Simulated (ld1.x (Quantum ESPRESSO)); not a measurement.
# Zn: generating and testing a PAW potential, part 2 of 2

Do these settings give a usable potential? It is generated, then checked for transferability, scattering, ghosts and hardness.

ld1.x (Quantum ESPRESSO) 7.5; LDA (PW92), scalar-relativistic. The steps go on from the part before.

## 3. Testing the new file in other configurations

Input file Zn.test.in:

```
 &input
   title='Zn', zed=30., rel=1, dft='PW', iswitch=2,
   config='[Ar] 3d10 4s2 4p0'
 /
 &test
   file_pseudo='Zn.UPF', nconf=10,
   configts(1)='3s2 3p6 3d10 4s2 4p0',
   configts(2)='3s2 3p6 3d10 4s1 4p0',
   configts(3)='3s2 3p6 3d10 4s0 4p0',
   configts(4)='3s2 3p6 3d9 4s0 4p0',
   configts(5)='3s2 3p5 3d10 4s2 4p0',
   configts(6)='3s2 3p6 3d10 4s1 4p1',
   configts(7)='3s2 3p6 3d10 4s1.5 4p0',
   configts(8)='3s2 3p6 3d9 4s2 4p1',
   configts(9)='3s2 3p6 3d10 4s1 4p0', lsdts(9)=1,
   configts(10)='3s2 3p6 3d9 4s0 4p0', lsdts(10)=1
 /
```

Command:

```console
ld1.x < Zn.test.in > Zn.test.out
```

Zn.test.out, the pseudopotential blocks, each with the warnings that came before it:

```text
     ---------------------- Testing the pseudopotential ----------------------

     Zn
     scalar relativistic calculation

     atomic number is 30.00   valence charge is 20.00
     dft =SLA  PW   NOGX NOGC   lsd =0 sic =0 latt =0  beta=0.20 tr2=1.0E-14
     mesh =1201 r(mesh) =  99.36527 xmin = -7.00 dx = 0.01250

     n l     nl             e AE (Ry)        e PS (Ry)    De AE-PS (Ry)
     1 0     3S   1( 2.00)       -9.45391       -9.45393        0.00002
     2 1     3P   1( 6.00)       -6.11975       -6.11974       -0.00001
     3 2     3D   1(10.00)       -0.76619       -0.76618       -0.00001
     2 0     4S   1( 2.00)       -0.45713       -0.45712       -0.00001
     3 1     4P   1( 0.00)       -0.09037       -0.09037       -0.00001

     eps = 3.3E-15  iter =  9

     Etot =   -3586.640087 Ry,   -1793.320044 Ha,  -48798.724372 eV
     Etotps =  -544.408057 Ry,    -272.204029 Ha,   -7407.048959 eV

     Ekin =     503.685272 Ry,     251.842636 Ha,    6852.987236 eV
     Encl =   -1313.176863 Ry,    -656.588431 Ha,  -17866.681411 eV
     Ehrt =     402.615785 Ry,     201.307893 Ha,    5477.866824 eV
     Ecxc =    -137.532251 Ry,     -68.766126 Ha,   -1871.221606 eV

     ---------------------- End of pseudopotential test ----------------------

     ---------------------- Testing the pseudopotential ----------------------

     Zn
     scalar relativistic calculation

     atomic number is 30.00   valence charge is 20.00
     dft =SLA  PW   NOGX NOGC   lsd =0 sic =0 latt =0  beta=0.20 tr2=1.0E-14
     mesh =1201 r(mesh) =  99.36527 xmin = -7.00 dx = 0.01250

     n l     nl             e AE (Ry)        e PS (Ry)    De AE-PS (Ry)
     1 0     3S   1( 2.00)      -10.17069      -10.16399       -0.00670  !
     2 1     3P   1( 6.00)       -6.83736       -6.83400       -0.00336
     3 2     3D   1(10.00)       -1.47890       -1.47732       -0.00157
     2 0     4S   1( 1.00)       -1.05408       -1.05335       -0.00074
     3 1     4P   1( 0.00)       -0.58749       -0.58814        0.00065

     eps = 3.0E-15  iter = 19

     Etot =   -3585.891572 Ry,   -1792.945786 Ha,  -48788.540306 eV
     Etotps =  -543.659728 Ry,    -271.829864 Ha,   -7396.867424 eV
     dEtot_ae =       0.748515 Ry
     dEtot_ps =       0.748329 Ry,   Delta E=       0.000186 Ry

     Ekin =     502.265312 Ry,     251.132656 Ha,    6833.667703 eV
     Encl =   -1297.627110 Ry,    -648.813555 Ha,  -17655.116243 eV
     Ehrt =     388.780862 Ry,     194.390431 Ha,    5289.633097 eV
     Ecxc =    -137.078792 Ry,     -68.539396 Ha,   -1865.051981 eV

     ---------------------- End of pseudopotential test ----------------------

     ---------------------- Testing the pseudopotential ----------------------

     Zn
     scalar relativistic calculation

     atomic number is 30.00   valence charge is 20.00
     dft =SLA  PW   NOGX NOGC   lsd =0 sic =0 latt =0  beta=0.20 tr2=1.0E-14
     mesh =1201 r(mesh) =  99.36527 xmin = -7.00 dx = 0.01250

     n l     nl             e AE (Ry)        e PS (Ry)    De AE-PS (Ry)
     1 0     3S   1( 2.00)      -10.99570      -10.98089       -0.01481  !
     2 1     3P   1( 6.00)       -7.66308       -7.65482       -0.00826  !
     3 2     3D   1(10.00)       -2.29510       -2.29084       -0.00426
     2 0     4S   1( 0.00)       -1.70795       -1.70568       -0.00227
     3 1     4P   1( 0.00)       -1.15337       -1.15531        0.00194

     eps = 1.7E-15  iter = 23

     Etot =   -3584.512505 Ry,   -1792.256252 Ha,  -48769.777135 eV
     Etotps =  -542.281961 Ry,    -271.140981 Ha,   -7378.121953 eV
     dEtot_ae =       2.127583 Ry
     dEtot_ps =       2.126096 Ry,   Delta E=       0.001487 Ry

     Ekin =     499.950554 Ry,     249.975277 Ha,    6802.173810 eV
     Encl =   -1279.263342 Ry,    -639.631671 Ha,  -17405.264460 eV
     Ehrt =     373.625604 Ry,     186.812802 Ha,    5083.435306 eV
     Ecxc =    -136.594776 Ry,     -68.297388 Ha,   -1858.466609 eV

     ---------------------- End of pseudopotential test ----------------------

     Warning: n=3, l=2 expected 0 nodes, found 1
     ---------------------- Testing the pseudopotential ----------------------

     Zn
     scalar relativistic calculation

     atomic number is 30.00   valence charge is 20.00
     dft =SLA  PW   NOGX NOGC   lsd =0 sic =0 latt =0  beta=0.20 tr2=1.0E-14
     mesh =1201 r(mesh) =  99.36527 xmin = -7.00 dx = 0.01250

     n l     nl             e AE (Ry)        e PS (Ry)    De AE-PS (Ry)
     1 0     3S   1( 2.00)      -12.53404      -12.50188       -0.03215  !
     2 1     3P   1( 6.00)       -9.18663       -9.16537       -0.02127  !
     3 2     3D   1( 9.00)       -3.75365       -3.74083       -0.01281  !
     2 0     4S   1( 0.00)       -2.62172       -2.61833       -0.00339
     3 1     4P   1( 0.00)       -1.95525       -1.96237        0.00712  !

     eps = 1.2E-15  iter = 23

     Etot =   -3581.506690 Ry,   -1790.753345 Ha,  -48728.880937 eV
     Etotps =  -539.283996 Ry,    -269.641998 Ha,   -7337.332552 eV
     dEtot_ae =       5.133398 Ry
     dEtot_ps =       5.124061 Ry,   Delta E=       0.009336 Ry

     Ekin =     495.285525 Ry,     247.642762 Ha,    6738.702856 eV
     Encl =   -1246.729421 Ry,    -623.364711 Ha,  -16962.617915 eV
     Ehrt =     347.327880 Ry,     173.663940 Ha,    4725.636550 eV
     Ecxc =    -135.167979 Ry,     -67.583990 Ha,   -1839.054042 eV

     ---------------------- End of pseudopotential test ----------------------

     ---------------------- Testing the pseudopotential ----------------------

     Zn
     scalar relativistic calculation

     atomic number is 30.00   valence charge is 20.00
     dft =SLA  PW   NOGX NOGC   lsd =0 sic =0 latt =0  beta=0.20 tr2=1.0E-14
     mesh =1201 r(mesh) =  99.36527 xmin = -7.00 dx = 0.01250

     n l     nl             e AE (Ry)        e PS (Ry)    De AE-PS (Ry)
     1 0     3S   1( 2.00)      -10.79117      -10.75349       -0.03769  !
     2 1     3P   1( 5.00)       -7.44408       -7.42189       -0.02220  !
     3 2     3D   1(10.00)       -2.01452       -2.00102       -0.01350  !
     2 0     4S   1( 2.00)       -1.19768       -1.19381       -0.00387
     3 1     4P   1( 0.00)       -0.67929       -0.68338        0.00409

     eps = 9.1E-15  iter = 29

     Etot =   -3579.884143 Ry,   -1789.942071 Ha,  -48706.805064 eV
     Etotps =  -537.659228 Ry,    -268.829614 Ha,   -7315.226457 eV
     dEtot_ae =       6.755944 Ry
     dEtot_ps =       6.748829 Ry,   Delta E=       0.007115 Ry

     Ekin =     491.774129 Ry,     245.887064 Ha,    6690.927884 eV
     Encl =   -1272.098586 Ry,    -636.049293 Ha,  -17307.782981 eV
     Ehrt =     378.639439 Ry,     189.319720 Ha,    5151.652012 eV
     Ecxc =    -135.974210 Ry,     -67.987105 Ha,   -1850.023372 eV

     ---------------------- End of pseudopotential test ----------------------

     ---------------------- Testing the pseudopotential ----------------------

     Zn
     scalar relativistic calculation

     atomic number is 30.00   valence charge is 20.00
     dft =SLA  PW   NOGX NOGC   lsd =0 sic =0 latt =0  beta=0.20 tr2=1.0E-14
     mesh =1201 r(mesh) =  99.36527 xmin = -7.00 dx = 0.01250

     n l     nl             e AE (Ry)        e PS (Ry)    De AE-PS (Ry)
     1 0     3S   1( 2.00)       -9.61688       -9.60548       -0.01140  !
     2 1     3P   1( 6.00)       -6.28304       -6.27698       -0.00606  !
     3 2     3D   1(10.00)       -0.92595       -0.92295       -0.00299
     2 0     4S   1( 1.00)       -0.56160       -0.56013       -0.00148
     3 1     4P   1( 1.00)       -0.16565       -0.16603        0.00038

     eps = 2.0E-15  iter = 18

     Etot =   -3586.259154 Ry,   -1793.129577 Ha,  -48793.541509 eV
     Etotps =  -544.027902 Ry,    -272.013951 Ha,   -7401.876692 eV
     dEtot_ae =       0.380933 Ry
     dEtot_ps =       0.380155 Ry,   Delta E=       0.000779 Ry

     Ekin =     502.141024 Ry,     251.070512 Ha,    6831.976671 eV
     Encl =   -1308.363375 Ry,    -654.181687 Ha,  -17801.190569 eV
     Ehrt =     399.571484 Ry,     199.785742 Ha,    5436.446988 eV
     Ecxc =    -137.377035 Ry,     -68.688518 Ha,   -1869.109782 eV

     ---------------------- End of pseudopotential test ----------------------

     ---------------------- Testing the pseudopotential ----------------------

     Zn
     scalar relativistic calculation

     atomic number is 30.00   valence charge is 20.00
     dft =SLA  PW   NOGX NOGC   lsd =0 sic =0 latt =0  beta=0.20 tr2=1.0E-14
     mesh =1201 r(mesh) =  99.36527 xmin = -7.00 dx = 0.01250

     n l     nl             e AE (Ry)        e PS (Ry)    De AE-PS (Ry)
     1 0     3S   1( 2.00)       -9.79649       -9.79358       -0.00291
     2 1     3P   1( 6.00)       -6.46274       -6.46135       -0.00139
     3 2     3D   1(10.00)       -1.10725       -1.10664       -0.00061
     2 0     4S   1( 1.50)       -0.74510       -0.74485       -0.00025
     3 1     4P   1( 0.00)       -0.32476       -0.32501        0.00025

     eps = 9.2E-15  iter = 13

     Etot =   -3586.340570 Ry,   -1793.170285 Ha,  -48794.649228 eV
     Etotps =  -544.108546 Ry,    -272.054273 Ha,   -7402.973905 eV
     dEtot_ae =       0.299518 Ry
     dEtot_ps =       0.299511 Ry,   Delta E=       0.000007 Ry

     Ekin =     503.097642 Ry,     251.548821 Ha,    6844.992127 eV
     Encl =   -1305.809208 Ry,    -652.904604 Ha,  -17766.439363 eV
     Ehrt =     395.916489 Ry,     197.958245 Ha,    5386.718254 eV
     Ecxc =    -137.313469 Ry,     -68.656735 Ha,   -1868.244923 eV

     ---------------------- End of pseudopotential test ----------------------

     ---------------------- Testing the pseudopotential ----------------------

     Zn
     scalar relativistic calculation

     atomic number is 30.00   valence charge is 20.00
     dft =SLA  PW   NOGX NOGC   lsd =0 sic =0 latt =0  beta=0.20 tr2=1.0E-14
     mesh =1201 r(mesh) =  99.36527 xmin = -7.00 dx = 0.01250

     n l     nl             e AE (Ry)        e PS (Ry)    De AE-PS (Ry)
     1 0     3S   1( 2.00)      -10.11106      -10.08251       -0.02856  !
     2 1     3P   1( 6.00)       -6.76460       -6.74750       -0.01709  !
     3 2     3D   1( 9.00)       -1.35579       -1.34558       -0.01021  !
     2 0     4S   1( 2.00)       -0.65185       -0.64842       -0.00344
     3 1     4P   1( 1.00)       -0.20160       -0.20278        0.00119

     eps = 6.6E-15  iter = 29

     Etot =   -3585.731283 Ry,   -1792.865641 Ha,  -48786.359456 eV
     Etotps =  -543.503549 Ry,    -271.751774 Ha,   -7394.742492 eV
     dEtot_ae =       0.908805 Ry
     dEtot_ps =       0.904509 Ry,   Delta E=       0.004296 Ry

     Ekin =     500.663366 Ry,     250.331683 Ha,    6811.872115 eV
     Encl =   -1298.854958 Ry,    -649.427479 Ha,  -17671.821970 eV
     Ehrt =     391.406410 Ry,     195.703205 Ha,    5325.355507 eV
     Ecxc =    -136.718367 Ry,     -68.359183 Ha,   -1860.148144 eV

     ---------------------- End of pseudopotential test ----------------------

     ---------------------- Testing the pseudopotential ----------------------

     Zn
     scalar relativistic calculation

     atomic number is 30.00   valence charge is 20.00
     dft =SLA  PW   NOGX NOGC   lsd =1 sic =0 latt =0  beta=0.20 tr2=1.0E-14
     mesh =1201 r(mesh) =  99.36527 xmin = -7.00 dx = 0.01250

     n l     nl             e AE (Ry)        e PS (Ry)    De AE-PS (Ry)
     1 0     3S   1( 1.00)      -10.16751      -10.16121       -0.00630  !
     2 1     3P   1( 3.00)       -6.83497       -6.83166       -0.00331
     3 2     3D   1( 5.00)       -1.48199       -1.48044       -0.00156
     2 0     4S   1( 1.00)       -1.08654       -1.08584       -0.00069
     3 1     4P   1( 0.00)       -0.61514       -0.61574        0.00060
     1 0     3S   2( 1.00)      -10.16550      -10.15854       -0.00696  !
     2 1     3P   2( 3.00)       -6.83144       -6.82805       -0.00339
     3 2     3D   2( 5.00)       -1.46724       -1.46563       -0.00161
     2 0     4S   2( 0.00)       -1.00705       -1.00627       -0.00078
     3 1     4P   2( 0.00)       -0.54592       -0.54658        0.00066

     eps = 3.5E-15  iter = 20

     Etot =   -3585.911117 Ry,   -1792.955558 Ha,  -48788.806221 eV
     Etotps =  -543.679301 Ry,    -271.839650 Ha,   -7397.133725 eV
     dEtot_ae =       0.728971 Ry
     dEtot_ps =       0.728756 Ry,   Delta E=       0.000214 Ry

     Ekin =     502.304260 Ry,     251.152130 Ha,    6834.197614 eV
     Encl =   -1297.733082 Ry,    -648.866541 Ha,  -17656.558072 eV
     Ehrt =     388.854443 Ry,     194.427222 Ha,    5290.634225 eV
     Ecxc =    -137.104922 Ry,     -68.552461 Ha,   -1865.407492 eV

     ---------------------- End of pseudopotential test ----------------------

     ---------------------- Testing the pseudopotential ----------------------

     Zn
     scalar relativistic calculation

     atomic number is 30.00   valence charge is 20.00
     dft =SLA  PW   NOGX NOGC   lsd =1 sic =0 latt =0  beta=0.20 tr2=1.0E-14
     mesh =1201 r(mesh) =  99.36527 xmin = -7.00 dx = 0.01250

     n l     nl             e AE (Ry)        e PS (Ry)    De AE-PS (Ry)
     1 0     3S   1( 1.00)      -12.57649      -12.54429       -0.03220  !
     2 1     3P   1( 3.00)       -9.22809       -9.20684       -0.02125  !
     3 2     3D   1( 5.00)       -3.79293       -3.78005       -0.01288  !
     2 0     4S   1( 0.00)       -2.63273       -2.62965       -0.00308
     3 1     4P   1( 0.00)       -1.96331       -1.97072        0.00742  !
     1 0     3S   2( 1.00)      -12.48731      -12.45522       -0.03209  !
     2 1     3P   2( 3.00)       -9.14103       -9.11974       -0.02129  !
     3 2     3D   2( 4.00)       -3.71063       -3.69787       -0.01276  !
     2 0     4S   2( 0.00)       -2.60970       -2.60601       -0.00370
     3 1     4P   2( 0.00)       -1.94644       -1.95324        0.00681  !

     eps = 7.4E-15  iter = 20

     Etot =   -3581.527261 Ry,   -1790.763630 Ha,  -48729.160821 eV
     Etotps =  -539.304536 Ry,    -269.652268 Ha,   -7337.612019 eV
     dEtot_ae =       5.112827 Ry
     dEtot_ps =       5.103521 Ry,   Delta E=       0.009306 Ry

     Ekin =     495.310510 Ry,     247.655255 Ha,    6739.042803 eV
     Encl =   -1246.774005 Ry,    -623.387002 Ha,  -16963.224502 eV
     Ehrt =     347.350636 Ry,     173.675318 Ha,    4725.946165 eV
     Ecxc =    -135.191678 Ry,     -67.595839 Ha,   -1839.376485 eV

     ---------------------- End of pseudopotential test ----------------------
```

Excitation and ionisation energies from 3s2 3p6 3d10 4s2 4p0, with the error of the potential. Spin-polarised rows fill open shells by Hund's rule and count from the unpolarised reference. A star marks tests that logged a warning.

```tsv
valence configuration	charge	ΔE all-electron (eV)	error AE − PS (meV)
3s2 3p6 3d10 4s1 4p0	+1	10.184	+2.5
3s2 3p6 3d10 4s0 4p0	+2	28.947	+20
3s2 3p6 3d9 4s0 4p0 *	+3	69.843	+127
3s2 3p5 3d10 4s2 4p0	+1	91.919	+97
3s2 3p6 3d10 4s1 4p1	0	5.183	+11
3s2 3p6 3d10 4s1.5 4p0	+0.5	4.075	+0.1
3s2 3p6 3d9 4s2 4p1	0	12.365	+58
3s2 3p6 3d10 4s1 4p0 (spin-polarised)	+1	9.918	+2.9
3s2 3p6 3d9 4s0 4p0 (spin-polarised)	+3	69.564	+127
```

## 4. Logarithmic derivatives

Taken from the files of the generation run. The phase is arctan(r·u′/u) with u = r·R, unwrapped, with energies in Ry. A pole is an energy at which the radial function vanishes at the test radius. The pseudo phase is shifted by a multiple of π to meet the all-electron one at the reference energy. Levels narrower than the energy grid can be missing from the poles. Left out: s, where the overlap operator is not positive , so their phases aren't trusted. The last column is the largest difference on the grid between −1 and +1 Ry.

| channel | radius (bohr) | reference (Ry) | poles AE | poles PS | window around the reference with phases within 0.05 rad (Ry) | largest difference near zero (rad) |
| --- | --- | --- | --- | --- | --- | --- |
| p | 1.50 | -0.09 | -5.72 | -5.72 | below 2.9 | 0.001 |
| d | 1.50 | -0.77 | 0.08 | 0.08 | the whole range | 0.000 |

Phases (rad) along the scan:

```tsv
E (Ry)	p AE	p PS	d AE	d PS
-11.00	1.341	1.340	1.373	1.373
-10.52	1.333	1.331	1.368	1.368
-10.04	1.323	1.321	1.363	1.363
-9.56	1.311	1.309	1.358	1.358
-9.08	1.296	1.294	1.353	1.353
-8.60	1.276	1.273	1.346	1.346
-8.12	1.247	1.244	1.340	1.340
-7.64	1.200	1.197	1.333	1.333
-7.16	1.100	1.097	1.324	1.324
-6.68	0.720	0.715	1.315	1.315
-6.20	-1.134	-1.134	1.305	1.305
-5.72	-1.572	-1.572	1.293	1.293
-5.24	-1.681	-1.682	1.279	1.279
-4.76	-1.734	-1.735	1.263	1.263
-4.28	-1.770	-1.771	1.242	1.242
-3.80	-1.798	-1.798	1.217	1.217
-3.32	-1.822	-1.823	1.183	1.183
-2.84	-1.846	-1.847	1.133	1.133
-2.36	-1.871	-1.871	1.054	1.054
-1.88	-1.897	-1.897	0.899	0.899
-1.40	-1.926	-1.926	0.482	0.482
-0.92	-1.959	-1.959	-0.664	-0.664
-0.44	-1.998	-1.998	-1.339	-1.339
0.04	-2.046	-2.046	-1.560	-1.560
0.52	-2.105	-2.105	-1.669	-1.669
1.00	-2.181	-2.182	-1.739	-1.739
1.48	-2.282	-2.286	-1.794	-1.794
1.96	-2.420	-2.430	-1.844	-1.844
2.44	-2.611	-2.636	-1.894	-1.894
2.92	-2.874	-2.924	-1.948	-1.948
3.40	-3.198	-3.280	-2.012	-2.012
3.88	-3.532	-3.635	-2.091	-2.091
4.36	-3.813	-3.918	-2.195	-2.195
4.84	-4.023	-4.121	-2.338	-2.338
```

## 5. Cutoff and ghost test in a Bessel basis

A separate test, outside the generator: the pseudo-atom's Hamiltonian at the reference potential is diagonalised in spherical Bessel functions j_l(qr) that vanish at 20 bohr, with q² up to the cutoff.

No cutoffs are read. The overlap operator is not positive in s (lowest eigenvalue -1.173), so the test is not defined there. The ghost test is not conclusive.

## 6. Summary of results

This closing draws on all 2 parts.

| quantity | value |
| --- | --- |
| cutoffs | not determined |
| bound ghosts | not determined |
| largest test error (AE − PS), unpolarised tests | +127 meV, for 3s2 3p6 3d9 4s0 4p0 (this test logged a warning) |
| largest phase difference near zero energy, channels read | 0.001 rad |
| lowest eigenvalue of the overlap (Bessel basis) | -1.173 (s) |

What this shows: The overlap operator is not positive definite in s, so a plane-wave run would break down once the basis is large enough. The worst unpolarised test, 3s2 3p6 3d9 4s0 4p0, is off by 127 meV on 69.8 eV; by total energies transferability rates as fair for so large an energy. That test lies far up in energy; among those under 40 eV, nearer to bonding, the largest error is 58 meV. No cutoffs are read. Ghosts could not be judged. Near zero energy the phases of the channels with partial waves that could be evaluated agree within 0.001 rad. All of this concerns the isolated atom, not yet a solid.

The run behind this took 2.7 s of wall time on one thread of Arm Neoverse V1. The machine was shared with other jobs, which can slow a run.
